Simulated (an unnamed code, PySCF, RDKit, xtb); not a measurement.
# GaPNH+: a search for the lowest isomer, part 2 of 2

Given the formula GaPNH+ (charge +1, odd number of electrons) and nothing else, which arrangement of the atoms is the most stable in the gas at 298.15 K, and what are its properties?

xtb, the unnamed code and PySCF; isolated molecules.

## 13. Density, orbitals and dipole (PBE0/def2-TZVPD)

input.yaml

```yaml
crystal:
  periodic: [false, false, false]
  atoms:
    - {symbol: Ga, position_ang: [2.076689, -0.165404, 0.028549]}
    - {symbol: N, position_ang: [-0.174839, -0.487145, 0.252549]}
    - {symbol: P, position_ang: [-1.061406, -0.168389, 1.524325]}
    - {symbol: H, position_ang: [-0.638893, -0.883224, -0.577883]}
basis:
  gaussian:
    orbitals: def2-TZVPD
total_charge: 1
magnetization:
  spin_polarized: true
  initial_magnetization: 1
hamiltonian:
  xc: pbe0
output:
  forces: true
  orbitals: {seedname: orbitals}
```

Command:

```
$ dft run input.yaml --threads 1 --pin off --max-ram 2610MiB --events-out events.jsonl --progress --plain --runs-dir runs
```

The log of the run (excerpt; [...] marks lines left out):

```text
Warning: RAYON_NUM_THREADS=1 ignored (pool sized by the plan → 1); use --threads N
Functional definition: PBE0
  name "PBE0"
[...]
946 factors; their error is unknown
[...]
mean field -63154.12626613 eV, -2320.8713328761 hartree, gradient 2.3e-5 eV, S^2 0.759267; 2 other end points of the search recorded, 0 dependent functions left out
[...]
reference -63154.12629238 eV, -2320.8713338407 hartree; 27, 26 occupied and 116, 117 virtual orbitals, 946 factors
Total energy: -63154.12629238 eV, -2320.8713338407 hartree
Atom 0 at     2.076689    -0.165404     0.028549 Å, force    -0.167241    -0.019056     0.029597 eV/Å
Atom 1 at    -0.174839    -0.487145     0.252549 Å, force    -0.366035     0.047344     0.300673 eV/Å
Atom 2 at    -1.061406    -0.168389     1.524325 Å, force     0.408028    -0.133543    -0.550210 eV/Å
Atom 3 at    -0.638893    -0.883224    -0.577883 Å, force     0.125248     0.105254     0.219941 eV/Å
Dipole moment:    -0.206098    -0.063838    -0.070960 e Å
```

Wall time 6.6 s (1 thread of Intel Xeon 6975P-C (Granite Rapids), shared host).

## 14. Frequencies after a tight-binding relaxation (GFN2-xTB)

start.xyz

```xyz
4
c978
Ga     2.076689    -0.165404     0.028549
N     -0.174839    -0.487145     0.252549
P     -1.061406    -0.168389     1.524325
H     -0.638893    -0.883224    -0.577883
```

Command:

```
$ xtb start.xyz --gfn 2 --ohess tight --chrg 1 --uhf 1
```

The log of the run (excerpt; [...] marks lines left out):

```text
* xtb version 6.7.1
[...]
          :  # basis functions                  25          :
[...]
          :  # electrons                        13          :
[...]
          :  Hamiltonian                  GFN2-xTB          :
[...]
          :  net charge                          1          :
          :  unpaired electrons                  1          :
[...]
   *** convergence criteria satisfied after 12 iterations ***
[...]
   *** GEOMETRY OPTIMIZATION CONVERGED AFTER 8 ITERATIONS ***
[...]
   *** convergence criteria satisfied after 3 iterations ***
[...]
         ::                     SUMMARY                     ::
         :::::::::::::::::::::::::::::::::::::::::::::::::::::
         :: total energy              -6.727996135945 Eh    ::
         :: gradient norm              0.000088846344 Eh/a0 ::
         :: HOMO-LUMO gap              0.553842254296 eV    ::
         ::.................................................::
         :: SCC energy                -6.776028709089 Eh    ::
         :: -> isotropic ES            0.098954825860 Eh    ::
         :: -> anisotropic ES         -0.005685839500 Eh    ::
         :: -> anisotropic XC          0.003945409310 Eh    ::
         :: -> dispersion             -0.002358270047 Eh    ::
         :: repulsion energy           0.048032573143 Eh    ::
         :: add. restraining           0.000000000000 Eh    ::
         :: total charge               1.000000000000 e     ::
         :::::::::::::::::::::::::::::::::::::::::::::::::::::
[...]
         7        1.0000           -0.4963301             -13.5058 (HOMO)
         8        0.0000           -0.4759767             -12.9520 (LUMO)
[...]
     #   Z          covCN         q      C6AA      α(0)
     1  31 Ga       0.622     0.618   327.356    46.227
     2   7 N        2.304    -0.325    28.648     7.946
     3  15 P        0.920     0.486   163.937    23.796
     4   1 H        0.880     0.220     1.005     1.569
[...]
molecular dipole:
                 x           y           z       tot (Debye)
 q only:        1.327      -0.403       1.058
   full:        1.695      -0.480       0.676       4.796
molecular quadrupole (traceless):
[...]
          | TOTAL ENERGY               -6.727996135945 Eh   |
          | TOTAL ENTHALPY             -6.708630276216 Eh   |
          | TOTAL FREE ENERGY          -6.742964744389 Eh   |
          | GRADIENT NORM               0.000088866828 Eh/α |
[...]
```

## 15. Electronic excitations (TD-B3LYP/def2-SVPD)

job.py

```python
# [P]=[NH+][Ga]
from pyscf import gto, dft, tdscf

system = gto.Mole()
system.atom = [
    ('Ga', (2.076689, -0.165404, 0.028549)),
    ('N', (-0.174839, -0.487145, 0.252549)),
    ('P', (-1.061406, -0.168389, 1.524325)),
    ('H', (-0.638893, -0.883224, -0.577883)),
]
system.spin = 1
system.max_memory = 1860
system.verbose = 3
system.basis = 'def2-svpd'
system.charge = 1
system.build()

mf = dft.UKS(system, xc='b3lyp')
mf = mf.density_fit(auxbasis='def2-universal-jkfit')
mf.grids.level = 2
mf.max_cycle = 100
mf.kernel()
if not mf.converged:
    mf = mf.newton().run(mf.mo_coeff, mf.mo_occ)

etot = mf.e_tot
print('E(%s) = %.9f' % ('B3LYP', etot))

td = tdscf.TDA(mf)
td.nstates = 5
td.kernel()
td.analyze()
roots = td.e * 27.211386
osc = td.oscillator_strength()
print('state   eV      nm      f')
for i, (w, f) in enumerate(zip(roots, osc), 1):
    print('%3d %9.4f %8.1f %9.5f' % (i, w, 1239.842 / w, f))
```

Command:

```
$ OMP_NUM_THREADS=1 python job.py
```

The log of the run:

```text
WARN: HOMO -0.168524353901698 >= LUMO -0.168524353901698

converged SCF energy = -2320.96735853658  <S^2> = 0.75568199  2S+1 = 2.0056739
E(B3LYP) = -2320.967358537
Excitation energies (eV)
[1.13426334 3.21145145 3.42340226 3.72704566 3.91599777]

** Excitation energies and oscillator strengths **
state   eV      nm      f
  1    1.1343   1093.1   0.00003
  2    3.2115    386.1   0.00783
  3    3.4234    362.2   0.00349
  4    3.7270    332.7   0.00078
  5    3.9160    316.6   0.00757
```

The roots found:

```
excited state  energy (eV)  strength
            1        1.134    0.0000
            2        3.211    0.0078
            3        3.423    0.0035
            4        3.727    0.0008
            5        3.916    0.0076
```

## 16. One electron fewer at the same geometry (PBE0/def2-TZVPD)

Edit input.yaml of step 13 so:

```diff
@@ -10,10 +10,4 @@
     orbitals: def2-TZVPD
-total_charge: 1
-magnetization:
-  spin_polarized: true
-  initial_magnetization: 1
+total_charge: 2
 hamiltonian:
   xc: pbe0
-output:
-  forces: true
-  orbitals: {seedname: orbitals}
```

Command:

```
$ dft run input.yaml --threads 1 --pin off --max-ram 2610MiB --events-out events.jsonl --progress --plain --runs-dir runs
```

The log of the run:

```text
Warning: RAYON_NUM_THREADS=1 ignored (pool sized by the plan → 1); use --threads N
[... 2 set-up lines as earlier in the session ...]
  parameter a = 0.25
  parameter kappa = 0.804
  parameter beta = 0.06672455060314922
  exchange = (1 - a)*pbe_x(kappa = kappa, mu = beta*pi^2/3) + a*exact_x
  correlation = pbe_c(beta = beta)
946 factors; their error is unknown
mean field evaluation 1: about -63091.5743 eV, gradient 1.4e2 eV
mean field evaluation 2: about -62819.1444 eV, gradient 2.2e2 eV
mean field evaluation 4: about -63127.3238 eV, gradient 7.1e1 eV
mean field evaluation 8: about -63140.2004 eV, gradient 1.1e0 eV
mean field evaluation 16: about -63140.4045 eV, gradient 1.4e-3 eV
mean field -63140.40453233 eV, -2320.3670684596 hartree, gradient 7.9e-5 eV, S^2 0.000000; 0 other end points of the search recorded, 0 dependent functions left out
reference -63140.40455851 eV, -2320.3670694219 hartree; 26, 26 occupied and 117, 117 virtual orbitals, 946 factors
Total energy: -63140.40455851 eV, -2320.3670694219 hartree
```

Wall time 2.2 s (1 thread of Intel Xeon 6975P-C (Granite Rapids), shared host).

Difference from the parent: 13.72 eV. Only this spin of the product was run; a higher spin can lie lower.

## 17. One electron more at the same geometry (PBE0/def2-TZVPD)

input.yaml

```yaml
crystal:
  periodic: [false, false, false]
  atoms:
    - symbol: Ga
      position_ang: [2.076689, -0.165404, 0.028549]
    - symbol: N
      position_ang: [-0.174839, -0.487145, 0.252549]
    - symbol: P
      position_ang: [-1.061406, -0.168389, 1.524325]
    - symbol: H
      position_ang: [-0.638893, -0.883224, -0.577883]
basis:
  gaussian: {orbitals: def2-TZVPD}
hamiltonian: {xc: {name: PBE0}}
total_charge: 0
scf: {lower_state_search: "off"}
```

Command:

```
$ dft run input.yaml --threads 1 --pin off --max-ram 2610MiB --events-out events.jsonl --progress --plain --runs-dir runs
```

The log of the run (excerpt; [...] marks lines left out):

```text
Warning: RAYON_NUM_THREADS=1 ignored (pool sized by the plan → 1); use --threads N
[... 2 set-up lines as earlier in the session ...]
[...]
946 factors; their error is unknown
[...]
mean field -63160.03209433 eV, -2321.0883680591 hartree, gradient 2.2e-6 eV, S^2 0.000000; 0 other end points of the search recorded, 0 dependent functions left out
reference -63160.03212708 eV, -2321.0883692628 hartree; 27, 27 occupied and 116, 116 virtual orbitals, 946 factors
Total energy: -63160.03212708 eV, -2321.0883692628 hartree
Checks for a lower state left out: stability, starts, cluster_reference, orbital_swaps, neighbouring_geometries, increment
```

It took 1.6 s on 1 thread of Intel Xeon 6975P-C (Granite Rapids), shared host.

Parent less the species with the added electron: 5.91 eV.

## 18. The quartet at the same geometry (PBE0/def2-TZVPD)

input.yaml

```yaml
crystal:
  periodic: [false, false, false]
  atoms:
    - {symbol: Ga, position_ang: [2.076689, -0.165404, 0.028549]}
    - {symbol: "N", position_ang: [-0.174839, -0.487145, 0.252549]}
    - {symbol: P, position_ang: [-1.061406, -0.168389, 1.524325]}
    - {symbol: H, position_ang: [-0.638893, -0.883224, -0.577883]}
basis:
  gaussian:
    orbitals: def2-TZVPD
total_charge: 1
magnetization:
  spin_polarized: true
  initial_magnetization: 3
hamiltonian:
  xc: pbe0
```

Command:

```
$ dft run input.yaml --threads 1 --pin off --max-ram 2610MiB --events-out events.jsonl --progress --plain --runs-dir runs
```

The log of the run (excerpt; [...] marks lines left out):

```text
Warning: RAYON_NUM_THREADS=1 ignored (pool sized by the plan → 1); use --threads N
[... 7 set-up lines as earlier in the session ...]
946 factors; their error is unknown
mean field evaluation 1: about -63125.6585 eV, gradient 7.3e1 eV
mean field evaluation 2: about -62927.3812 eV, gradient 1.4e2 eV
mean field evaluation 4: about -63119.9214 eV, gradient 5.2e1 eV
mean field evaluation 8: about -63150.3189 eV, gradient 1.6e0 eV
mean field evaluation 16: about -63150.5899 eV, gradient 7.6e-2 eV
mean field evaluation 32: about -63150.5900 eV, gradient 9.6e-6 eV
mean field -63150.59003565 eV, -2320.7413788027 hartree, gradient 9.6e-6 eV, S^2 3.761762; 6 other end points of the search recorded, 0 dependent functions left out
reference -63150.59006484 eV, -2320.7413798756 hartree; 28, 25 occupied and 115, 118 virtual orbitals, 946 factors
Total energy: -63150.59006484 eV, -2320.7413798756 hartree
```

Run time: 14 s. Hardware: 1 thread of Intel Xeon 6975P-C (Granite Rapids), shared host; peak memory 0.56 GiB.

It lies 3.54 eV above the doublet.

## 19. Stability of the SCF solution (PBE0/def2-SVP)

geometry.xyz

```xyz
4

Ga     2.076689    -0.165404     0.028549
N     -0.174839    -0.487145     0.252549
P     -1.061406    -0.168389     1.524325
H     -0.638893    -0.883224    -0.577883
```

calc.py

```python
from pyscf import gto, dft

molecule = gto.M(
    atom='geometry.xyz',
    charge=1,
    verbose=3,
    max_memory=1860,
    basis='def2-svp',
    spin=1,
)

mf = dft.UKS(molecule)
mf.xc = 'pbe0'
mf = mf.density_fit(auxbasis='def2-universal-jkfit')
mf.max_cycle = 100
mf.grids.level = 3
mf.kernel()
if not mf.converged:
    mf = mf.newton().run(mf.mo_coeff, mf.mo_occ)

e_tot = mf.e_tot
print('Final energy', e_tot)
mo_i, mo_e, stable_i, stable_e = mf.stability(internal=True, external=True, return_status=True)
print('stable: internal', stable_i, 'external', stable_e)
```

Command:

```
$ OMP_NUM_THREADS=1 python calc.py
```

The log of the run:

```text
WARN: HOMO -0.167693404269853 >= LUMO -0.167693404269853

converged SCF energy = -2320.44104226862  <S^2> = 0.75800816  2S+1 = 2.0079922
Final energy -2320.441042268624
<class 'pyscf.df.df_jk.DFUKS'> wavefunction is stable in the internal stability analysis
<class 'pyscf.df.df_jk.DFUKS'> wavefunction is stable in the real -> complex stability analysis
<class 'pyscf.df.df_jk.DFUKS'> wavefunction has an UHF/UKS -> GHF/GKS instability
stable: internal True external False
```

The stability test raises a flag; for an open shell a flag towards a general spinor solution can be the free rotation of the spin.

## 20. Summary of results

This closing draws on all 2 parts.

```
                                                      quantity                                                                    value
                                        lowest structure found                                               [P]=[NH+][Ga], doublet, Cs
                                                 next finalist                        [PH]#[N+][Ga], doublet, 21.9 kcal/mol higher in G
                     share at equilibrium, among the finalists                                                                  100.0 %
                                                        funnel  26 starts, 10 minima at GFN2-xTB, 4 screening runs, 3 relaxed, 2 ranked
harmonic wavenumbers, lowest and highest (PBE0-D3(BJ)/pcseg-1)                                                        114 and 3420 cm⁻¹
                           rotational constants, same geometry                                             1.537, 0.06139, 0.05904 cm⁻¹
          HOMO energy (highest over α and β) (PBE0/def2-TZVPD)                                                                -11.44 eV
           LUMO energy (lowest over α and β) (PBE0/def2-TZVPD)                                                                 -8.12 eV
                        lowest excitation (TD-B3LYP/def2-SVPD)                                                      1.13 eV (f = 0.000)
  vertical ionisation energy (to the singlet ion of charge +2)                                                                 13.72 eV
                vertical recombination energy (electron added)                                                                  5.91 eV
                                 vertical quartet less doublet                                                                 +3.54 eV
```

What this shows: The lowest structure found is `[P]=[NH+][Ga]`. Among the finalists first place is clear (21.9 kcal/mol); structures outside the list aren't covered. GFN2-xTB, HF/STO-3G, r2SCAN-D4/def2-SVP, PBE0-D3(BJ)/pcseg-1, HF/def2-SVP and MP2/def2-SVP already put its bonding pattern lowest among the structures in one piece. A large T1 diagnostic among the finalists warns that one reference determinant may not suffice. It concerns: the finalist [PH]#[N+][Ga] (doublet). 3 minima inside the window were never screened. The stability test raises a flag; for an open shell a flag towards a general spinor solution can be the free rotation of the spin. The search is not exhaustive (a finite list of starts, one conformer a finalist), so a lower isomer can't be ruled out.
